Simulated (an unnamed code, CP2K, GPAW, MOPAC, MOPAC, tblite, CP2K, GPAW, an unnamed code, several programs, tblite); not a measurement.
**YN: cheap methods against density-functional theory**

YN is computed with 11 methods, from the cheapest up to r2SCAN.

Method: no spin polarisation, static lattice; gaps from single points on the cell relaxed beforehand with r²SCAN, in MOPAC, tblite, CP2K, GPAW, the unnamed code (versions at each run).

## Step 1: The structure to begin with

Symmetry: P6_3/mmc, No. 194, hexagonal system. Conventional cell: a = 4.019 Å, b = 4.019 Å, c = 4.904 Å, α = 90.00°, β = 90.00°, γ = 120.00°. Y (site symmetry -6m2) has 5 N at 2.32 to 2.45 Å as nearest neighbours. Around N (site symmetry -6m2) lie 5 Y at 2.32 to 2.45 Å.

Coordinates:

```xyz
4
Lattice="4.0188 0.0000 0.0000 -2.0094 3.4804 0.0000 0.0000 0.0000 4.9043" Properties=species:S:1:pos:R:3 pbc="T T T"
Y     0.0000    2.3203   -0.3061
Y     2.0094    1.1601    2.1461
N     0.0000    2.3203    2.1452
N     2.0094    1.1601    4.5974
```


## Step 2: PM6 (semi-empirical, MOPAC 23.2.5)

The gap of PM6 and PM7 is a difference of Hartree-Fock-like orbital energies, with no screening; it often comes out too large, and it hangs on the parameters.

Input file run.mop:

```
PM6 1SCF GRADIENTS AUX(PRECISION=6) THREADS=1
crystal as a cluster of 3x3x2 conventional cells

Y -0.000000 1 2.320282 1 9.502529 1
Y 2.009423 1 1.160141 1 2.146053 1
N -0.000000 1 2.320282 1 2.145225 1
N 2.009423 1 1.160141 1 4.597384 1
Y -0.000000 1 2.320282 1 4.598211 1
Y 2.009423 1 1.160141 1 7.050370 1
N -0.000000 1 2.320282 1 7.049543 1
N 2.009423 1 1.160141 1 9.501701 1
Y -2.009423 1 5.800705 1 9.502529 1
Y -0.000000 1 4.640564 1 2.146053 1
N -2.009423 1 5.800705 1 2.145225 1
N -0.000000 1 4.640564 1 4.597384 1
Y -2.009423 1 5.800705 1 4.598211 1
Y -0.000000 1 4.640564 1 7.050370 1
N -2.009423 1 5.800705 1 7.049543 1
N -0.000000 1 4.640564 1 9.501701 1
Y -4.018846 1 9.281128 1 9.502529 1
Y -2.009423 1 8.120987 1 2.146053 1
N -4.018846 1 9.281128 1 2.145225 1
N -2.009423 1 8.120987 1 4.597384 1
Y -4.018846 1 9.281128 1 4.598211 1
Y -2.009423 1 8.120987 1 7.050370 1
N -4.018846 1 9.281128 1 7.049543 1
N -2.009423 1 8.120987 1 9.501701 1
Y 4.018846 1 2.320282 1 9.502529 1
Y 6.028269 1 1.160141 1 2.146053 1
N 4.018846 1 2.320282 1 2.145225 1
N 6.028269 1 1.160141 1 4.597384 1
Y 4.018846 1 2.320282 1 4.598211 1
Y 6.028269 1 1.160141 1 7.050370 1
N 4.018846 1 2.320282 1 7.049543 1
N 6.028269 1 1.160141 1 9.501701 1
Y 2.009423 1 5.800705 1 9.502529 1
Y 4.018846 1 4.640564 1 2.146053 1
N 2.009423 1 5.800705 1 2.145225 1
N 4.018846 1 4.640564 1 4.597384 1
Y 2.009423 1 5.800705 1 4.598211 1
Y 4.018846 1 4.640564 1 7.050370 1
N 2.009423 1 5.800705 1 7.049543 1
N 4.018846 1 4.640564 1 9.501701 1
Y -0.000000 1 9.281128 1 9.502529 1
Y 2.009423 1 8.120987 1 2.146053 1
N -0.000000 1 9.281128 1 2.145225 1
N 2.009423 1 8.120987 1 4.597384 1
Y -0.000000 1 9.281128 1 4.598211 1
Y 2.009423 1 8.120987 1 7.050370 1
N -0.000000 1 9.281128 1 7.049543 1
N 2.009423 1 8.120987 1 9.501701 1
Y 8.037692 1 2.320282 1 9.502529 1
Y 10.047115 1 1.160141 1 2.146053 1
N 8.037692 1 2.320282 1 2.145225 1
N 10.047115 1 1.160141 1 4.597384 1
Y 8.037692 1 2.320282 1 4.598211 1
Y 10.047115 1 1.160141 1 7.050370 1
N 8.037692 1 2.320282 1 7.049543 1
N 10.047115 1 1.160141 1 9.501701 1
Y 6.028269 1 5.800705 1 9.502529 1
Y 8.037692 1 4.640564 1 2.146053 1
N 6.028269 1 5.800705 1 2.145225 1
N 8.037692 1 4.640564 1 4.597384 1
Y 6.028269 1 5.800705 1 4.598211 1
Y 8.037692 1 4.640564 1 7.050370 1
N 6.028269 1 5.800705 1 7.049543 1
N 8.037692 1 4.640564 1 9.501701 1
Y 4.018846 1 9.281128 1 9.502529 1
Y 6.028269 1 8.120987 1 2.146053 1
N 4.018846 1 9.281128 1 2.145225 1
N 6.028269 1 8.120987 1 4.597384 1
Y 4.018846 1 9.281128 1 4.598211 1
Y 6.028269 1 8.120987 1 7.050370 1
N 4.018846 1 9.281128 1 7.049543 1
N 6.028269 1 8.120987 1 9.501701 1
Tv 12.056539 1 0.000000 1 0.000000 1
Tv -6.028269 1 10.441269 1 0.000000 1
Tv 0.000000 1 0.000000 1 9.808635 1
```

Launch:

```
mopac run.mop
```

Standard output, cut to the lines that bear on the results:

```text
[...]
           Empirical Formula: N36 Y36  =    72 atoms
[...]
     SCF FIELD WAS ACHIEVED
[...]
                                                       MOPAC v23.2.5 Linux
          FINAL HEAT OF FORMATION =       -588.18388 KCAL/MOL =   -2460.96134 KJ/MOL
          H.o.F. per unit cell    =        -16.33844 KCAL, for 36 unit cells, unit cell = N1 Y1
          GRADIENT NORM           =       1774.59246          =       209.13774 PER ATOM
          IONIZATION POTENTIAL    =         -4.975144 EV
          HOMO LUMO ENERGIES (EV) =          4.975 11.821
          NO. OF FILLED LEVELS    =        144
          MOLECULAR WEIGHT        =       3704.8536         POINT GROUP:  C2h
          VOLUME OF UNIT CELL     =       1234.766 CUBIC ANGSTROMS
          DENSITY                 =          4.982 GRAMS/CC
                              A   =         12.057 ANGSTROMS
                              B   =         12.057 ANGSTROMS
                              C   =          9.809 ANGSTROMS
[...]
                             CARTESIAN COORDINATES
   1    Y       -0.000000000     2.320282000     9.502529000
   2    Y        2.009423000     1.160141000     2.146053000
   3    N       -0.000000000     2.320282000     2.145225000
   4    N        2.009423000     1.160141000     4.597384000
   5    Y       -0.000000000     2.320282000     4.598211000
   6    Y        2.009423000     1.160141000     7.050370000
   7    N       -0.000000000     2.320282000     7.049543000
   8    N        2.009423000     1.160141000     9.501701000
   9    Y       -2.009423000     5.800705000     9.502529000
  10    Y       -0.000000000     4.640564000     2.146053000
  11    N       -2.009423000     5.800705000     2.145225000
  12    N       -0.000000000     4.640564000     4.597384000
  13    Y       -2.009423000     5.800705000     4.598211000
[...]
              NET ATOMIC CHARGES AND DIPOLE CONTRIBUTIONS
  ATOM NO.   TYPE          CHARGE      No. of ELECS.   s-Pop       p-Pop       d-Pop
    1          Y           1.012938        1.9871     0.02321     0.87388     1.08997
    2          Y           1.013485        1.9865     0.02321     0.87350     1.08980
    3          N          -1.012462        6.0125     1.58339     4.42907
    4          N          -1.012342        6.0123     1.58339     4.42896
    5          Y           1.013500        1.9865     0.02321     0.87344     1.08985
    6          Y           1.012933        1.9871     0.02320     0.87393     1.08993
    7          N          -1.014139        6.0141     1.58299     4.43115
    8          N          -1.014029        6.0140     1.58299     4.43104
    9          Y           1.012943        1.9871     0.02321     0.87388     1.08996
   10          Y           1.013508        1.9865     0.02321     0.87349     1.08980
   11          N          -1.012419        6.0124     1.58338     4.42904
   12          N          -1.012425        6.0124     1.58340     4.42903
[...]
 * JOB ENDED NORMALLY *
[...]
```

It took 16 s on 1 thread of Arm Neoverse V2, shared host; peak memory 0.061 GiB.

Gap 6.85 eV. The 72 atoms of the cluster fold only a few k-points onto the zone centre, so gap and energy may not be converged in the cluster's size.

## Step 3: PM7 (semi-empirical, MOPAC 23.2.5)

Input file run.mop:

```
PM7 1SCF GRADIENTS AUX(PRECISION=6) THREADS=1
crystal as a cluster of 3x3x2 conventional cells

Y -0.000000 1 2.320282 1 9.502529 1
Y 2.009423 1 1.160141 1 2.146053 1
N -0.000000 1 2.320282 1 2.145225 1
N 2.009423 1 1.160141 1 4.597384 1
Y -0.000000 1 2.320282 1 4.598211 1
Y 2.009423 1 1.160141 1 7.050370 1
N -0.000000 1 2.320282 1 7.049543 1
N 2.009423 1 1.160141 1 9.501701 1
Y -2.009423 1 5.800705 1 9.502529 1
Y -0.000000 1 4.640564 1 2.146053 1
N -2.009423 1 5.800705 1 2.145225 1
N -0.000000 1 4.640564 1 4.597384 1
Y -2.009423 1 5.800705 1 4.598211 1
Y -0.000000 1 4.640564 1 7.050370 1
N -2.009423 1 5.800705 1 7.049543 1
N -0.000000 1 4.640564 1 9.501701 1
Y -4.018846 1 9.281128 1 9.502529 1
Y -2.009423 1 8.120987 1 2.146053 1
N -4.018846 1 9.281128 1 2.145225 1
N -2.009423 1 8.120987 1 4.597384 1
Y -4.018846 1 9.281128 1 4.598211 1
Y -2.009423 1 8.120987 1 7.050370 1
N -4.018846 1 9.281128 1 7.049543 1
N -2.009423 1 8.120987 1 9.501701 1
Y 4.018846 1 2.320282 1 9.502529 1
Y 6.028269 1 1.160141 1 2.146053 1
N 4.018846 1 2.320282 1 2.145225 1
N 6.028269 1 1.160141 1 4.597384 1
Y 4.018846 1 2.320282 1 4.598211 1
Y 6.028269 1 1.160141 1 7.050370 1
N 4.018846 1 2.320282 1 7.049543 1
N 6.028269 1 1.160141 1 9.501701 1
Y 2.009423 1 5.800705 1 9.502529 1
Y 4.018846 1 4.640564 1 2.146053 1
N 2.009423 1 5.800705 1 2.145225 1
N 4.018846 1 4.640564 1 4.597384 1
Y 2.009423 1 5.800705 1 4.598211 1
Y 4.018846 1 4.640564 1 7.050370 1
N 2.009423 1 5.800705 1 7.049543 1
N 4.018846 1 4.640564 1 9.501701 1
Y -0.000000 1 9.281128 1 9.502529 1
Y 2.009423 1 8.120987 1 2.146053 1
N -0.000000 1 9.281128 1 2.145225 1
N 2.009423 1 8.120987 1 4.597384 1
Y -0.000000 1 9.281128 1 4.598211 1
Y 2.009423 1 8.120987 1 7.050370 1
N -0.000000 1 9.281128 1 7.049543 1
N 2.009423 1 8.120987 1 9.501701 1
Y 8.037692 1 2.320282 1 9.502529 1
Y 10.047115 1 1.160141 1 2.146053 1
N 8.037692 1 2.320282 1 2.145225 1
N 10.047115 1 1.160141 1 4.597384 1
Y 8.037692 1 2.320282 1 4.598211 1
Y 10.047115 1 1.160141 1 7.050370 1
N 8.037692 1 2.320282 1 7.049543 1
N 10.047115 1 1.160141 1 9.501701 1
Y 6.028269 1 5.800705 1 9.502529 1
Y 8.037692 1 4.640564 1 2.146053 1
N 6.028269 1 5.800705 1 2.145225 1
N 8.037692 1 4.640564 1 4.597384 1
Y 6.028269 1 5.800705 1 4.598211 1
Y 8.037692 1 4.640564 1 7.050370 1
N 6.028269 1 5.800705 1 7.049543 1
N 8.037692 1 4.640564 1 9.501701 1
Y 4.018846 1 9.281128 1 9.502529 1
Y 6.028269 1 8.120987 1 2.146053 1
N 4.018846 1 9.281128 1 2.145225 1
N 6.028269 1 8.120987 1 4.597384 1
Y 4.018846 1 9.281128 1 4.598211 1
Y 6.028269 1 8.120987 1 7.050370 1
N 4.018846 1 9.281128 1 7.049543 1
N 6.028269 1 8.120987 1 9.501701 1
Tv 12.056539 1 0.000000 1 0.000000 1
Tv -6.028269 1 10.441269 1 0.000000 1
Tv 0.000000 1 0.000000 1 9.808635 1
```

Launch:

```
mopac run.mop
```

Standard output, cut to the lines that bear on the results:

```text
[...]
           Empirical Formula: N36 Y36  =    72 atoms
[...]
     SCF FIELD WAS ACHIEVED
[...]
                                                       MOPAC v23.2.5 Linux
          FINAL HEAT OF FORMATION =       1484.71364 KCAL/MOL =    6212.04185 KJ/MOL
          H.o.F. per unit cell    =         41.24205 KCAL, for 36 unit cells, unit cell = N1 Y1
          GRADIENT NORM           =       3841.55983          =       452.73219 PER ATOM
          IONIZATION POTENTIAL    =          6.686878 EV
          HOMO LUMO ENERGIES (EV) =         -6.687 -3.779
          NO. OF FILLED LEVELS    =        144
          MOLECULAR WEIGHT        =       3704.8536         POINT GROUP:  C2h
          VOLUME OF UNIT CELL     =       1234.766 CUBIC ANGSTROMS
          DENSITY                 =          4.982 GRAMS/CC
                              A   =         12.057 ANGSTROMS
                              B   =         12.057 ANGSTROMS
                              C   =          9.809 ANGSTROMS
[...]
              NET ATOMIC CHARGES AND DIPOLE CONTRIBUTIONS
  ATOM NO.   TYPE          CHARGE      No. of ELECS.   s-Pop       p-Pop       d-Pop
    1          Y           1.351312        1.6487     0.59756     1.04933     0.00179
    2          Y           1.353413        1.6466     0.59684     1.04793     0.00182
    3          N          -1.355156        6.3552     1.78549     4.56967
    4          N          -1.360792        6.3608     1.78507     4.57572
    5          Y           1.351340        1.6487     0.59759     1.04928     0.00179
    6          Y           1.353377        1.6466     0.59679     1.04801     0.00182
    7          N          -1.355739        6.3557     1.78554     4.57019
    8          N          -1.361380        6.3614     1.78513     4.57625
    9          Y           1.345003        1.6550     0.59980     1.05349     0.00171
   10          Y           1.346834        1.6532     0.59909     1.05234     0.00173
   11          N          -1.330852        6.3309     1.78827     4.54258
   12          N          -1.335686        6.3357     1.78794     4.54774
[...]
 * JOB ENDED NORMALLY *
[...]
```

It took 34 s on 1 thread of Arm Neoverse V2, shared host; peak memory 0.061 GiB.

Gap 2.91 eV. The 72 atoms of the cluster fold only a few k-points onto the zone centre, so gap and energy may not be converged in the cluster's size. The energy is far off (a heat of formation of +21 kcal/mol an atom): the parameters don't suit this compound.

Further single points at scaled volumes (the reference cell, shape and fractional coordinates held; logs not shown):

```tsv
volume (Å³/atom)	energy (meV/atom, from the lowest)
15.09	3292.3
16.12	2012.0
17.15	1074.5
18.18	428.0
19.21	0.0
```

The lowest point lies at the end of the range, so no fit is made.

## Step 4: GFN2-xTB (tight binding, tblite 0.8.0)

Input file run.py:

```python
import json
from ase import Atoms
from ase.build import make_supercell
from ase.units import Bohr, GPa, Hartree
from tblite.interface import Calculator

atoms = Atoms(['Y', 'Y', 'N', 'N'],
              cell=[[4.01884619, 0.0, 0.0], [-2.0094231, 3.4804229, 0.0], [0.0, 0.0, 4.90431737]],
              scaled_positions=[[0.333333333, 0.666666667, -0.062415653], [0.666666667, 0.333333333, 0.437584347], [0.333333333, 0.666666667, 0.437415653], [0.666666667, 0.333333333, 0.937415653]],
              pbc=True)
cluster = make_supercell(atoms, [[3, 0, 0], [0, 3, 0], [0, 0, 2]])
calc = Calculator('GFN2-xTB', cluster.numbers, cluster.positions / Bohr, lattice=cluster.cell[:] / Bohr, periodic=cluster.pbc)
calc.set('temperature', 0.02 / Hartree)
calc.set('max-iter', 150)
res = calc.singlepoint()
levels = res.get('orbital-energies') * Hartree
nv = round(res.get('orbital-occupations').sum() / 2)
cells = len(cluster) // len(atoms)
out = {'energy_per_cell': res.get('energy') * Hartree / cells, 'homo': levels[nv - 1], 'lumo': levels[nv],
       'stress': (-res.get('virial') * Hartree / cluster.get_volume() / GPa).tolist(), 'charges': res.get('charges')[:len(atoms)].tolist(), 'electrons': 2 * nv / cells}
json.dump(out, open('results.json', 'w'))
for key, value in out.items():
    print(key, value)
```

Launch:

```
python run.py
```

Standard output:

```text
------------------------------------------------------------
  cycle        total energy    energy error   density error
------------------------------------------------------------
      1     -139.8904335134  -1.4019849E+02   4.9232034E-01
      2     -147.8627141696  -7.9722807E+00   1.5369387E-01
      3     -148.8184651528  -9.5575098E-01   2.1054310E-01
      4     -149.9382225478  -1.1197574E+00   1.5489552E-01
      5     -150.5133336584  -5.7511111E-01   9.7022793E-02
      6     -150.6455419623  -1.3220830E-01   9.0343822E-02
      7     -151.0897221413  -4.4418018E-01   4.2406882E-02
      8     -151.0270536099   6.2668531E-02   4.4162872E-02
      9     -151.0287426503  -1.6890404E-03   3.6641278E-02
     10     -151.0647374283  -3.5994778E-02   2.8449005E-02
     11     -151.0932740246  -2.8536596E-02   1.9741129E-02
     12     -151.1117660071  -1.8491983E-02   1.1116016E-02
     13     -151.1192686042  -7.5025971E-03   3.9688914E-03
     14     -151.1200261721  -7.5756792E-04   2.1567693E-03
     15     -151.1202825914  -2.5641933E-04   1.0406903E-03
     16     -151.1203029055  -2.0314076E-05   1.1823828E-03
     17     -151.1203257667  -2.2861258E-05   6.5915038E-04
     18     -151.1203258269  -6.0154463E-08   6.5787265E-04
     19     -151.1203077225   1.8104351E-05   6.9902081E-04
     20     -151.1203223194  -1.4596845E-05   5.0019706E-04
     21     -151.1203226367  -3.1728592E-07   4.9642918E-04
     22     -151.1203221123   5.2438358E-07   5.0232584E-04
     23     -151.1203265804  -4.4681580E-06   4.5227042E-04
     24     -151.1203284278  -1.8473463E-06   4.1498607E-04
     25     -151.1203276321   7.9569523E-07   4.3697411E-04
     26     -151.1203330583  -5.4261818E-06   3.0180657E-04
     27     -151.1203348413  -1.7830512E-06   2.3218103E-04
[... 20 lines of this table left out ...]
     48     -151.1203359337  -9.0987839E-08   6.4070264E-05
     49     -151.1203359584  -2.4710459E-08   6.0979370E-05
     50     -151.1203359138   4.4613103E-08   6.5771717E-05
     51     -151.1203359493  -3.5503234E-08   6.1589716E-05
     52     -151.1203359378   1.1449174E-08   6.2912049E-05
     53     -151.1203360450  -1.0717440E-07   4.8812345E-05
     54     -151.1203361067  -6.1641032E-08   3.8544896E-05
     55     -151.1203361100  -3.3672336E-09   3.7896668E-05
     56     -151.1203361446  -3.4541245E-08   3.0520168E-05
     57     -151.1203361201   2.4474332E-08   3.6169479E-05
     58     -151.1203361618  -4.1705675E-08   2.6661156E-05
     59     -151.1203361583   3.5375933E-09   2.7771258E-05
     60     -151.1203361875  -2.9213339E-08   1.7759998E-05
------------------------------------------------------------

energy_per_cell -228.45521134051685
homo -9.860774080009286
lumo -9.368603108153648
stress [[-8.638508075713332, -3.4136658021493766e-05, -1.2899407330018196e-06], [-3.41366580207106e-05, -8.638547606023781, 2.7684886884436084e-07], [-1.2899407330010624e-06, 2.7684886894831015e-07, -8.855349778639255]]
charges [0.6307172259490496, 0.6307258594542448, -0.6307292499409984, -0.6307327879017866]
electrons 16.0
```

Hardware: 1 thread of Arm Neoverse V2, shared host.

Gap 0.49 eV; pressure -8.7 GPa. The 72 atoms of the cluster fold only a few k-points onto the zone centre, so gap and energy may not be converged in the cluster's size.

Further single points at scaled volumes (the reference cell, shape and fractional coordinates held; logs not shown):

```tsv
volume (Å³/atom)	energy (meV/atom, from the lowest)
15.09	0.0
16.12	128.8
17.15	199.0
18.18	252.3
19.21	300.3
```

The lowest point lies at the end of the range, so no fit is made.

(Continued in part 2 of 2.)
